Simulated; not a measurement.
# La3LuO6: the cell at several levels of theory, part 2 of 2

The system is La3LuO6 in the A-type host structure, a generated structure that needn't be the ground state.

Plane waves.

### 3 Relaxing with r2SCAN

The cell of step 2 is the starting point.

Input file input.yaml:

```yaml
crystal:
  lattice:
    - [6.1794585973, 0.0, 0.1673214517]
    - [0.0, 3.9743665028, 0.0]
    - [0.1863848943, 0.0, 6.5357958556]
  atoms:
    - { symbol: La, position: [0.7767585624, 0.5, 0.3183636929] }
    - { symbol: Lu, position: [0.2852608512, 0.0, 0.1920598589] }
    - { symbol: O, position: [0.3397083385, 0.5, 0.3137773329] }
    - { symbol: O, position: [0.6382136966, 0.0, 0.1818553559] }
    - { symbol: O, position: [-0.0370463929, 0.5, -0.0227610162] }
    - { symbol: La, position: [0.7523153163, 0.0, 0.8287772894] }
    - { symbol: La, position: [0.2484723184, 0.5, 0.6799911069] }
    - { symbol: O, position: [0.3431115321, 0.0, 0.8615627274] }
    - { symbol: O, position: [0.6348948991, 0.5, 0.6603048733] }
    - { symbol: O, position: [0.0183108783, 0.0, 0.4860687586] }
kpoints:
  mp_grid: { grid: [4, 6, 4] }
hamiltonian:
  xc: r2scan
scf:
  occupations: { method: fermi_dirac, width: 0.02 }
relax:
  f_tol: 0.005
  cell: {}
```

On the command line:

```bash
dft run input.yaml --threads 2 --pin off --max-ram 20275MiB --backend cpu --events-out ev --progress --plain --runs-dir out
```

Log:

```text
Engine: dft, x86_64-unknown-linux-gnu
Pseudopotentials: kind: paw
Pseudopotential: La, paw, valence charge 11, recommended cutoff 500 eV (meta_gga), La.paw
Pseudopotential: Lu, paw, valence charge 25, recommended cutoff 500 eV (meta_gga), Lu.paw
Pseudopotential: O, paw, valence charge 6, recommended cutoff 500 eV (meta_gga), O.paw
Functional definition: r2SCAN
  parameter k0 = 0.174
  parameter k1 = 0.065
  parameter a1 = 4.9479
  exchange = r2scan_x(k0 = k0, k1 = k1, a1 = a1)
  correlation = r2scan_c
Crystal: 10 atoms, lattice volume = 160.391 Å³
Basis set: ecut = 500 eV, 4069 PW (Γ), exchange–correlation on 192×120×192 points (64 copies of the dense FFT grid, shifted against one another)
Bands: 57, of which v1, the nominal top of the filled ones, is band 47 counted from 1 (46 counted from 0)
Symmetry: 2 space group operations
Space group: Pm (ITA 6), of the structure as read, at distance tolerance 5.4e-5 Å
k-points: 40 of 96 (time reversal used)
Non-local potential: La, projectors of the file, l = 0: 3, l = 1: 2, l = 2: 2, l = 3: 3
Non-local potential: Lu, projectors of the file, l = 0: 3, l = 1: 2, l = 2: 2, l = 3: 3
Non-local potential: O, projectors of the file, l = 0: 2, l = 1: 2, l = 2: 1
PAW form: soft (Blöchl's): semilocal exchange-correlation on the pseudo side does not see the compensation charge
PAW frozen core: La, regenerated for the run's functional (the file was generated under x = pbe(κ = 0.804, μ = 0.2195149727645171), c = pbe(β = 0.06672455060314922))
PAW frozen core: Lu, regenerated for the run's functional (the file was generated under x = pbe(κ = 0.804, μ = 0.2195149727645171), c = pbe(β = 0.06672455060314922))
PAW frozen core: O, regenerated for the run's functional (the file was generated under x = pbe(κ = 0.804, μ = 0.2195149727645171), c = pbe(β = 0.06672455060314922))
PAW one-centre angular grid: La, 974 points (default); XC on 160 Gauss nodes
PAW one-centre angular grid: Lu, 974 points (default); XC on 160 Gauss nodes
PAW one-centre angular grid: O, 302 points (default); XC on 160 Gauss nodes
Initial density: superposition of atomic densities (neutral atoms: chi_scale 0, normalization atom), corrected by the library's trained network
Initial wavefunctions: pseudopotential atomic-orbital guess
Functional: x = r2scan, c = r2scan; τ floored in thin density (d = 2e-4 eV/Å³)
SCF iter   1: F=—  HF=-36970.181062 eV  |F-HF|=—  |Δ(HF+E_count)|=         —  Δρ=1.32e-2  dr2=3.70e-1  dr2_τ=3.93e-1  ethr=1.77e-3  ⟨swp⟩=8.2  Hψ=11017  notcnv=0  defer=3
preconditioner: auto → Resta (q_TF=auto, 2.496 Å⁻¹)  ε∞=4.9  [insulator: Δε(μ)=4.448 eV  Ē_g=13.791 eV  σ=0.020 eV  W_gap=1.00  n_scr=42 (ndim 8)  ℏωp=27.2 eV  f_vac=0.028  D(μ)=0.00/eV (n_scr^D=0)  ε∞_Penn≈4.9]
SCF iter   2: F=—  HF=-36970.413171 eV  |F-HF|=—  |Δ(HF+E_count)|=   2.32e-1  Δρ=6.40e-3  dr2=3.99e-2  dr2_τ=1.22e-2  ethr=3.94e-4  ⟨swp⟩=4.8  Hψ=5080  notcnv=0  defer=220
SCF iter   3: F=—  HF=-36970.400028 eV  |F-HF|=—  |Δ(HF+E_count)|=   1.31e-2  Δρ=3.54e-3  dr2=1.27e-2  dr2_τ=1.31e-3  ethr=4.24e-5  ⟨swp⟩=5.2  Hψ=4891  notcnv=0  defer=100
automatic band count: iteration 3 solves 54 bands in place of 57: the levels show a gap, and the empty bands left out lie too high to hold charge; the band table lists the bands solved (type scf.n_extra_bands for more)
SCF iter   4: F=—  HF=-36970.397042 eV  |F-HF|=—  |Δ(HF+E_count)|=   2.99e-3  Δρ=1.52e-3  dr2=4.12e-3  dr2_τ=2.99e-4  ethr=1.35e-5  ⟨swp⟩=4.7  Hψ=4930  notcnv=0  defer=97
SCF iter   5: F=—  HF=-36970.396564 eV  |F-HF|=—  |Δ(HF+E_count)|=   4.78e-4  Δρ=4.84e-4  dr2=2.24e-4  dr2_τ=3.57e-5  ethr=4.39e-6  ⟨swp⟩=4.0  Hψ=3764  notcnv=0  defer=97
SCF iter   6: F=—  HF=-36970.396647 eV  |F-HF|=—  |Δ(HF+E_count)|=   8.35e-5  Δρ=2.07e-4  dr2=5.90e-5  dr2_τ=9.07e-6  ethr=2.39e-7  ⟨swp⟩=2.0  Hψ=3804  notcnv=0  defer=97
SCF iter   7: F=—  HF=-36970.396651 eV  |F-HF|=—  |Δ(HF+E_count)|=   3.91e-6  Δρ=5.39e-5  dr2=4.97e-6  dr2_τ=3.47e-7  ethr=6.28e-8  ⟨swp⟩=2.0  Hψ=3838  notcnv=0  defer=97
SCF iter   8: F=—  HF=-36970.396653 eV  |F-HF|=—  |Δ(HF+E_count)|=   1.89e-6  Δρ=3.24e-5  dr2=1.77e-6  dr2_τ=1.38e-7  ethr=5.29e-9  ⟨swp⟩=2.0  Hψ=3943  notcnv=0  defer=97
SCF iter   9: F=—  HF=-36970.396653 eV  |F-HF|=—  |Δ(HF+E_count)|=   1.89e-7  Δρ=1.27e-5  dr2=2.64e-7  dr2_τ=1.69e-8  ethr=1.88e-9  ⟨swp⟩=2.0  Hψ=3498  notcnv=0  defer=97
SCF iter  10: F=-36970.396653 eV  HF=-36970.396653 eV  |F-HF|=4.51e-10  |Δ(HF+E_count)|=   3.76e-8  Δρ=2.32e-6  dr2=8.17e-9  dr2_τ=9.22e-10  ethr=1.06e-10  ⟨swp⟩=5.0  Hψ=9650  notcnv=0
SCF 1 converged in 10 iterations: F = -36970.396653 eV  dr2 = 8.17e-9
relax step   1: F+E_penalty+E_count = -36970.39665303 eV  Δ(F+E_penalty+E_count) = +0.000e0 eV  max|allowed force component| = 1.328e-1 eV/Å  Δτ_max = 0.0000 Å  P = -1.841 GPa  Ω = 160.391 Å³  (10 SCF iters, dr2 threshold 1.00e-7 eV, accepted)
Crystal: 10 atoms, lattice volume = 153.543 Å³
Basis set: ecut = 500 eV, 3909 PW (Γ), exchange–correlation on 192×120×192 points (64 copies of the dense FFT grid, shifted against one another)
Initial density: handed on by an earlier stage of this run
Initial wavefunctions: those handed on with the density
iter 1 solved again at ethr=1.20e-4 eV; its pass at ethr=3.10e-3 eV (dr2=1.13e-1 eV) is discarded
SCF iter   1: F=—  HF=-36970.305848 eV  |F-HF|=—  |Δ(HF+E_count)|=         —  Δρ=8.34e-3  dr2=1.17e-1  dr2_τ=6.55e-1  ethr=1.20e-4  ⟨swp⟩=3.0  Hψ=15309  notcnv=0
automatic band count: iteration 1 solves 54 bands in place of 57: the levels show a gap, and the empty bands left out lie too high to hold charge; the band table lists the bands solved (type scf.n_extra_bands for more)
preconditioner: auto → Resta (q_TF=auto, 2.514 Å⁻¹)  ε∞=5.4  [insulator: Δε(μ)=4.212 eV  Ē_g=13.216 eV  σ=0.020 eV  W_gap=1.00  n_scr=42 (ndim 8)  ℏωp=27.8 eV  f_vac=0.025  D(μ)=0.00/eV (n_scr^D=0)  ε∞_Penn≈5.4]
SCF iter   2: F=—  HF=-36970.375520 eV  |F-HF|=—  |Δ(HF+E_count)|=   6.97e-2  Δρ=3.99e-3  dr2=2.45e-2  dr2_τ=1.52e-3  ethr=1.20e-4  ⟨swp⟩=6.0  Hψ=5006  notcnv=0
SCF iter   3: F=—  HF=-36970.371188 eV  |F-HF|=—  |Δ(HF+E_count)|=   4.33e-3  Δρ=1.85e-3  dr2=4.27e-3  dr2_τ=5.90e-4  ethr=2.61e-5  ⟨swp⟩=6.5  Hψ=4951  notcnv=0
SCF iter   4: F=—  HF=-36970.371082 eV  |F-HF|=—  |Δ(HF+E_count)|=   1.06e-4  Δρ=8.28e-4  dr2=8.35e-4  dr2_τ=8.78e-5  ethr=4.54e-6  ⟨swp⟩=3.6  Hψ=4344  notcnv=0  defer=6
SCF iter   5: F=—  HF=-36970.371015 eV  |F-HF|=—  |Δ(HF+E_count)|=   6.71e-5  Δρ=2.29e-4  dr2=1.14e-4  dr2_τ=6.09e-6  ethr=8.88e-7  ⟨swp⟩=2.0  Hψ=3847  notcnv=0  defer=6
SCF iter   6: F=—  HF=-36970.371002 eV  |F-HF|=—  |Δ(HF+E_count)|=   1.28e-5  Δρ=1.42e-4  dr2=3.35e-5  dr2_τ=3.00e-6  ethr=1.21e-7  ⟨swp⟩=2.0  Hψ=3862  notcnv=0  defer=6
SCF iter   7: F=—  HF=-36970.370998 eV  |F-HF|=—  |Δ(HF+E_count)|=   4.31e-6  Δρ=6.12e-5  dr2=5.71e-6  dr2_τ=7.60e-7  ethr=3.57e-8  ⟨swp⟩=2.0  Hψ=3792  notcnv=0  defer=6
SCF iter   8: F=-36970.370997 eV  HF=-36970.370997 eV  |F-HF|=5.05e-8  |Δ(HF+E_count)|=   3.46e-7  Δρ=1.70e-5  dr2=3.94e-7  dr2_τ=1.99e-8  ethr=1.06e-9  ⟨swp⟩=4.0  Hψ=9955  notcnv=0
SCF 2 converged in 8 iterations: F = -36970.370997 eV  dr2 = 3.94e-7
relax step   2: F+E_penalty+E_count = -36970.37099730 eV  Δ(F+E_penalty+E_count) = +2.566e-2 eV  max|allowed force component| = 4.743e-1 eV/Å  Δτ_max = 0.0737 Å  P = +2.613 GPa  Ω = 153.543 Å³  energy of the carried Pulay correction = +3.039e-3 eV  (8 SCF iters, dr2 threshold 1.00e-6 eV, rejected (line search))
Crystal: 10 atoms, lattice volume = 157.631 Å³
Basis set: ecut = 500 eV, 4009 PW (Γ), exchange–correlation on 192×120×192 points (64 copies of the dense FFT grid, shifted against one another)
iter 1 solved again at ethr=6.01e-5 eV; its pass at ethr=3.10e-3 eV (dr2=5.65e-2 eV) is discarded
SCF iter   1: F=—  HF=-36970.308420 eV  |F-HF|=—  |Δ(HF+E_count)|=         —  Δρ=5.39e-3  dr2=5.73e-2  dr2_τ=2.15e-1  ethr=6.01e-5  ⟨swp⟩=3.3  Hψ=15005  notcnv=0
automatic band count: iteration 1 solves 54 bands in place of 57: the levels show a gap, and the empty bands left out lie too high to hold charge; the band table lists the bands solved (type scf.n_extra_bands for more)
preconditioner: auto → Resta (q_TF=auto, 2.503 Å⁻¹)  ε∞=5.4  [insulator: Δε(μ)=4.120 eV  Ē_g=13.144 eV  σ=0.020 eV  W_gap=1.00  n_scr=42 (ndim 8)  ℏωp=27.4 eV  f_vac=0.031  D(μ)=0.00/eV (n_scr^D=0)  ε∞_Penn≈5.4]
SCF iter   2: F=—  HF=-36970.418282 eV  |F-HF|=—  |Δ(HF+E_count)|=   1.10e-1  Δρ=2.31e-3  dr2=9.55e-3  dr2_τ=7.28e-4  ethr=6.01e-5  ⟨swp⟩=5.2  Hψ=4895  notcnv=0
SCF iter   3: F=—  HF=-36970.416712 eV  |F-HF|=—  |Δ(HF+E_count)|=   1.57e-3  Δρ=1.12e-3  dr2=2.02e-3  dr2_τ=2.46e-4  ethr=1.02e-5  ⟨swp⟩=5.4  Hψ=4755  notcnv=0  defer=1
SCF iter   4: F=—  HF=-36970.416575 eV  |F-HF|=—  |Δ(HF+E_count)|=   1.37e-4  Δρ=4.67e-4  dr2=3.28e-4  dr2_τ=2.20e-5  ethr=2.15e-6  ⟨swp⟩=2.8  Hψ=3684  notcnv=0  defer=1
SCF iter   5: F=—  HF=-36970.416563 eV  |F-HF|=—  |Δ(HF+E_count)|=   1.22e-5  Δρ=1.84e-4  dr2=3.80e-5  dr2_τ=3.69e-6  ethr=3.49e-7  ⟨swp⟩=2.9  Hψ=4092  notcnv=0  defer=1
SCF iter   6: F=—  HF=-36970.416547 eV  |F-HF|=—  |Δ(HF+E_count)|=   1.57e-5  Δρ=9.17e-5  dr2=1.05e-5  dr2_τ=1.07e-6  ethr=4.04e-8  ⟨swp⟩=2.2  Hψ=4058  notcnv=0  defer=1
SCF iter   7: F=—  HF=-36970.416547 eV  |F-HF|=—  |Δ(HF+E_count)|=   1.22e-7  Δρ=4.23e-5  dr2=4.33e-6  dr2_τ=3.07e-7  ethr=1.11e-8  ⟨swp⟩=2.0  Hψ=4035  notcnv=0  defer=1
SCF iter   8: F=—  HF=-36970.416548 eV  |F-HF|=—  |Δ(HF+E_count)|=   9.19e-7  Δρ=2.47e-5  dr2=9.46e-7  dr2_τ=1.09e-7  ethr=4.61e-9  ⟨swp⟩=2.0  Hψ=3866  notcnv=0  defer=1
SCF iter   9: F=—  HF=-36970.416548 eV  |F-HF|=—  |Δ(HF+E_count)|=   8.72e-8  Δρ=7.70e-6  dr2=7.71e-8  dr2_τ=5.38e-9  ethr=1.01e-9  ⟨swp⟩=2.0  Hψ=3648  notcnv=0  defer=1
SCF iter  10: F=—  HF=-36970.416548 eV  |F-HF|=—  |Δ(HF+E_count)|=   3.13e-8  Δρ=2.77e-6  dr2=9.95e-9  dr2_τ=1.23e-9  ethr=8.20e-11  ⟨swp⟩=2.6  Hψ=3899  notcnv=0  defer=1
SCF iter  11: F=—  HF=-36970.416548 eV  |F-HF|=—  |Δ(HF+E_count)|=  8.15e-10  Δρ=1.83e-6  dr2=4.59e-9  dr2_τ=6.94e-10  ethr=1.06e-11  ⟨swp⟩=2.0  Hψ=3793  notcnv=0  defer=1
SCF iter  12: F=—  HF=-36970.416548 eV  |F-HF|=—  |Δ(HF+E_count)|=  6.26e-10  Δρ=3.84e-7  dr2=2.12e-10  dr2_τ=2.21e-11  ethr=4.88e-12  ⟨swp⟩=2.0  Hψ=3767  notcnv=0  defer=1
SCF iter  13: F=-36970.416548 eV  HF=-36970.416548 eV  |F-HF|=6.55e-11  |Δ(HF+E_count)|=  6.55e-11  Δρ=2.55e-7  dr2=9.64e-11  dr2_τ=1.24e-11  ethr=1.00e-12  ⟨swp⟩=5.1  Hψ=9682  notcnv=0
SCF 3 converged in 13 iterations: F = -36970.416548 eV  dr2 = 9.64e-11
relax step   3: F+E_penalty+E_count = -36970.41654812 eV  Δ(F+E_penalty+E_count) = -1.990e-2 eV  max|allowed force component| = 5.435e-2 eV/Å  Δτ_max = 0.0331 Å  P = -0.090 GPa  Ω = 157.631 Å³  energy of the carried Pulay correction = +1.209e-3 eV  (13 SCF iters, accepted)
[... 14 lines left out ...]
relax step   4: F+E_penalty+E_count = -36970.42036059 eV  Δ(F+E_penalty+E_count) = -3.812e-3 eV  max|allowed force component| = 5.641e-2 eV/Å  Δτ_max = 0.0431 Å  P = -0.044 GPa  Ω = 157.073 Å³  energy of the carried Pulay correction = +1.456e-3 eV  (8 SCF iters, dr2 threshold 1.97e-7 eV, accepted)
[... 15 lines left out ...]
relax step   5: F+E_penalty+E_count = -36970.42174706 eV  Δ(F+E_penalty+E_count) = -1.386e-3 eV  max|allowed force component| = 1.490e-1 eV/Å  Δτ_max = 0.0600 Å  P = +0.160 GPa  Ω = 156.037 Å³  energy of the carried Pulay correction = +1.917e-3 eV  (9 SCF iters, dr2 threshold 1.99e-7 eV, accepted)
[... 13 lines left out ...]
relax step   6: F+E_penalty+E_count = -36970.42376003 eV  Δ(F+E_penalty+E_count) = -2.013e-3 eV  max|allowed force component| = 8.224e-2 eV/Å  Δτ_max = 0.0191 Å  P = +0.147 GPa  Ω = 156.047 Å³  energy of the carried Pulay correction = +1.913e-3 eV  (7 SCF iters, dr2 threshold 1.00e-6 eV, accepted)
[... 12 lines left out ...]
relax step   7: F+E_penalty+E_count = -36970.42492394 eV  Δ(F+E_penalty+E_count) = -1.164e-3 eV  max|allowed force component| = 2.212e-2 eV/Å  Δτ_max = 0.0080 Å  P = -0.006 GPa  Ω = 156.127 Å³  energy of the carried Pulay correction = +1.877e-3 eV  (6 SCF iters, dr2 threshold 4.24e-7 eV, accepted)
[... 12 lines left out ...]
relax step   8: F+E_penalty+E_count = -36970.42501300 eV  Δ(F+E_penalty+E_count) = -8.906e-5 eV  max|allowed force component| = 7.783e-3 eV/Å  Δτ_max = 0.0035 Å  P = +0.005 GPa  Ω = 156.142 Å³  energy of the carried Pulay correction = +1.871e-3 eV  (7 SCF iters, dr2 threshold 3.06e-8 eV, accepted)
[... 11 lines left out ...]
relax step   9: F+E_penalty+E_count = -36970.42501553 eV  Δ(F+E_penalty+E_count) = -2.527e-6 eV  max|allowed force component| = 3.588e-3 eV/Å  Δτ_max = 0.0007 Å  P = +0.003 GPa  Ω = 156.145 Å³  energy of the carried Pulay correction = +1.869e-3 eV  (6 SCF iters, dr2 threshold 3.79e-9 eV, accepted)
Basis set: ecut = 500 eV, 3933 PW (Γ), exchange–correlation on 180×120×200 points (64 copies of the dense FFT grid, shifted against one another)
Initial wavefunctions: pseudopotential atomic-orbital guess (no wavefunctions were taken with the density)
iter 1 solved again at ethr=5.08e-8 eV; its pass at ethr=3.10e-3 eV (dr2=4.77e-5 eV) is discarded
SCF iter   1: F=—  HF=-36970.423179 eV  |F-HF|=—  |Δ(HF+E_count)|=         —  Δρ=1.23e-4  dr2=1.85e-6  dr2_τ=8.76e-6  ethr=5.08e-8  ⟨swp⟩=5.0  Hψ=19948  notcnv=0
preconditioner: auto → Resta (q_TF=auto, 2.507 Å⁻¹)  ε∞=5.3  [insulator: Δε(μ)=4.194 eV  Ē_g=13.348 eV  σ=0.020 eV  W_gap=1.00  n_scr=42 (ndim 8)  ℏωp=27.6 eV  f_vac=0.029  D(μ)=0.00/eV (n_scr^D=0)  ε∞_Penn≈5.3]
SCF iter   2: F=—  HF=-36970.423009 eV  |F-HF|=—  |Δ(HF+E_count)|=   1.71e-4  Δρ=6.37e-5  dr2=5.22e-7  dr2_τ=1.42e-6  ethr=1.96e-9  ⟨swp⟩=2.0  Hψ=3944  notcnv=0
SCF iter   3: F=—  HF=-36970.423014 eV  |F-HF|=—  |Δ(HF+E_count)|=   5.64e-6  Δρ=1.00e-5  dr2=9.94e-8  dr2_τ=2.01e-8  ethr=5.55e-10  ⟨swp⟩=2.0  Hψ=4160  notcnv=0
SCF iter   4: F=—  HF=-36970.423014 eV  |F-HF|=—  |Δ(HF+E_count)|=   3.96e-8  Δρ=2.27e-6  dr2=3.41e-9  dr2_τ=9.54e-10  ethr=1.06e-10  ⟨swp⟩=2.0  Hψ=4160  notcnv=0
SCF iter   5: F=—  HF=-36970.423014 eV  |F-HF|=—  |Δ(HF+E_count)|=  3.13e-10  Δρ=1.21e-6  dr2=9.00e-10  dr2_τ=2.65e-10  ethr=3.62e-12  ⟨swp⟩=3.0  Hψ=4278  notcnv=0
SCF iter   6: F=—  HF=-36970.423014 eV  |F-HF|=—  |Δ(HF+E_count)|=  1.02e-10  Δρ=4.52e-7  dr2=1.39e-10  dr2_τ=2.84e-11  ethr=1.00e-12  ⟨swp⟩=2.0  Hψ=4159  notcnv=0
SCF iter   7: F=-36970.423014 eV  HF=-36970.423014 eV  |F-HF|=7.28e-12  |Δ(HF+E_count)|=  2.91e-11  Δρ=1.25e-7  dr2=1.89e-11  dr2_τ=2.55e-12  ethr=1.00e-12  ⟨swp⟩=5.1  Hψ=9741  notcnv=0
SCF 10 converged in 7 iterations: F = -36970.423014 eV  dr2 = 1.89e-11
relax step  10: F+E_penalty+E_count = -36970.42301437 eV  Δ(F+E_penalty+E_count) = +2.001e-3 eV  max|allowed force component| = 3.678e-3 eV/Å  Δτ_max = 0.0000 Å  P = +0.011 GPa  Ω = 156.145 Å³  stress off target by 1.31e-2 GPa  SCF on the basis re-selected at this cell (its energy is not comparable with the rows above)  (7 SCF iters)
basis re-selected at this cell: Δ(F+E_penalty+E_count) = +2.001e-3 eV, ΔP = +0.008 GPa vs the last step (what re-selecting the basis moved, of the pressure what is left beyond the Pulay correction that the steps carried, after the strain that the cell walked since its last selection, with what the two solves' SCF thresholds leave and, on support functions, any second-order correction that the steps lacked; it is no measure of the basis error at this ecutwfc). The dense FFT grid was sized anew with the basis: this SCF ran on 45×30×50 points, the steps before it on 48×30×48, so part of this shift can come from that change (see relax.cell in the input reference). This SCF's stress stands 1.31e-2 GPa from its target on what of the cell is left free (relax.cell.stress_tol is 5.00e-2 GPa) and its largest allowed force component is 3.68e-3 eV/Å (relax.f_tol is 5.00e-3 eV/Å): within both
SCF converged after 7 iterations
Free energy (F): -36970.423014 eV
Harris-Foulkes:  -36970.423014 eV  (|F-HF|=7.28e-12)
Internal energy: -36970.423014 eV  (E = F + TS)
E sigma→0 (E₀):  -36970.423014 eV
Fermi energy:    12.190882 eV
--- Per-component energies (eV) ---
  E_band       = -25.701884
  E_kinetic    = 2059.783504
  E_local      = -10776.076589  (includes V_loc(G=0)·N_el)
  E_nonlocal   = 1138.963039
  E_hartree    = 4468.497194
  E_xc         = -1059.737205
  E_vxc        = -1419.529986  (∫ρ·V_xc dr)
  E_paw        = -24657.138642  (= ΣΔE_a)
  E_vpaw       = -47.834331  (= ΣTr[D̂ρ^β])
  E_aug_tail   = 0.006134  (compensation charges beyond the density's cutoff)
  E_vtau       = 81.991996  (kinetic-family band-sum trace: ∫τ·v_τ [+ j·A + Jᵃ·Aᵃ] dr)
  E_ewald      = -8145.411863
  E_core_change = 0.691415  (= ΣΔE_core)
  E_smearing   = -0.000000  (= −TS)
  E_closure    = 0.000000  (closes the sum)
  Σ components = -36970.423014   (vs F -36970.423014, Δ=0.00e0)
--- Forces (eV/Å), atoms counted from 1 ---
  atom   1  La    -0.00013105    -0.00000000     0.00122055
  atom   2  Lu     0.00064639    -0.00000000     0.00367745
  atom   3  O     -0.00056166     0.00000000    -0.00077783
  atom   4  O      0.00008370    -0.00000000    -0.00052666
  atom   5  O      0.00055639    -0.00000000    -0.00022861
  atom   6  La    -0.00080560    -0.00000000    -0.00166510
  atom   7  La     0.00020063     0.00000000    -0.00295942
  atom   8  O     -0.00005423     0.00000000    -0.00000001
  atom   9  O      0.00043725    -0.00000000     0.00128263
  atom  10  O     -0.00030306    -0.00000000    -0.00002896
  max |Σ_I F_I| component: 6.88e-5 eV/Å
--- Stress (GPa, compression-positive) ---
        0.008863      -0.000000       0.000149
       -0.000000       0.011270       0.000000
        0.000149       0.000000       0.013142
  P = ⅓ Tr σ = 0.0111 GPa (0.111 kbar)
--- Relaxed structure (9 steps of the walk, 8 accepted, 1 SCFs on fresh bases) ---
  F+E_penalty+E_count = -36970.42301437 eV   max|allowed force component| = 3.678e-3 eV/Å   (the final SCF, on the basis selected at the relaxed cell)
  cell:  # Å, volume = 156.1453 Å³
    - [6.054909113390484, 2.4642833560749662e-17, 0.08033337860466341]
    - [1.5320977630094563e-17, 3.9149328777921055, 1.9509185877989184e-17]
    - [0.08920165616950906, 3.2801115576987294e-17, 6.58832567931889]
  atoms:
    - { symbol: La, position: [0.7720012412384963, 0.4999999999999999, 0.32326425671731757] }
    - { symbol: Lu, position: [0.27406744434260316, 1.9855127412899725e-18, 0.181822901793803] }
    - { symbol: O, position: [0.3402975004910213, 0.4999999999999999, 0.31312171291759006] }
    - { symbol: O, position: [0.633050283358655, 9.190003144092751e-19, 0.1765373652753018] }
    - { symbol: O, position: [-0.023129265166289853, 0.4999999999999999, -0.006102215647674535] }
    - { symbol: La, position: [0.7566226304626155, -7.865391442237884e-19, 0.8370375551093954] }
    - { symbol: La, position: [0.2475856349955202, 0.4999999999999999, 0.6711004062330451] }
    - { symbol: O, position: [0.3409603298079704, 3.991750340452214e-19, 0.8562169784929563] }
    - { symbol: O, position: [0.6409490292103966, 0.4999999999999999, 0.6643671632925361] }
    - { symbol: O, position: [0.017595171259010486, 1.414299292400811e-19, 0.4826338558157285] }
```

Wall time 4.7 min (2 threads of AMD EPYC 7R13 (Zen 3), shared host); peak memory 1.1 GiB.

Step by step:

```
step  energy change (meV/atom)  largest force (eV/Å)  pressure (GPa)  volume (Å³/atom)
   1                       0.0                0.1328           -1.84            16.039
  2*                       2.6                0.4743            2.61            15.354
   3                      -2.0                0.0544           -0.09            15.763
   4                      -2.4                0.0564           -0.04            15.707
   5                      -2.5                0.1490            0.16            15.604
   6                      -2.7                0.0822            0.15            15.605
   7                      -2.8                0.0221           -0.01            15.613
   8                      -2.8                0.0078            0.01            15.614
   9                      -2.8                0.0036            0.00            15.615
  10                      -2.6                0.0037            0.01            15.615
```

A star marks a trial step that the optimiser took back.

Step 10 solves the same cell on a plane-wave basis chosen anew, so the energy can jump there without a move.

The table lists every geometry solved, with passes on a fresh basis, whose energies don't compare exactly with the rows above.

|  | before | after | change |
| --- | --- | --- | --- |
| a (Å) | 6.182 | 6.055 | -2.04 % |
| b (Å) | 3.974 | 3.915 | -1.50 % |
| c (Å) | 6.538 | 6.589 | +0.77 % |
| β (°) | 93.185 | 91.536 | -1.77 % |
| volume (Å³/atom) | 16.039 | 15.615 | -2.65 % |
| shortest distance (Å) | 2.171 | 2.173 | +0.09 % |
| space group | Pm | Pm | same |

### 4 The cells side by side

This closing draws on all 2 parts.

| level | a (Å) | b (Å) | c (Å) | β (°) | volume (Å³/atom) | space group | SCF geometries |
| --- | --- | --- | --- | --- | --- | --- | --- |
| PBE | 6.182 | 3.974 | 6.538 | 93.185 | 16.039 | Pm | 20 |
| r2SCAN | 6.055 | 3.915 | 6.589 | 91.536 | 15.615 | Pm | 10 |

What this shows: The first relaxation changed the volume by +2.2 % from the start. The volume runs from r2SCAN (least) to PBE (most), a spread of 2.7 %, or 0.9 % in length if all axes shared it alike.
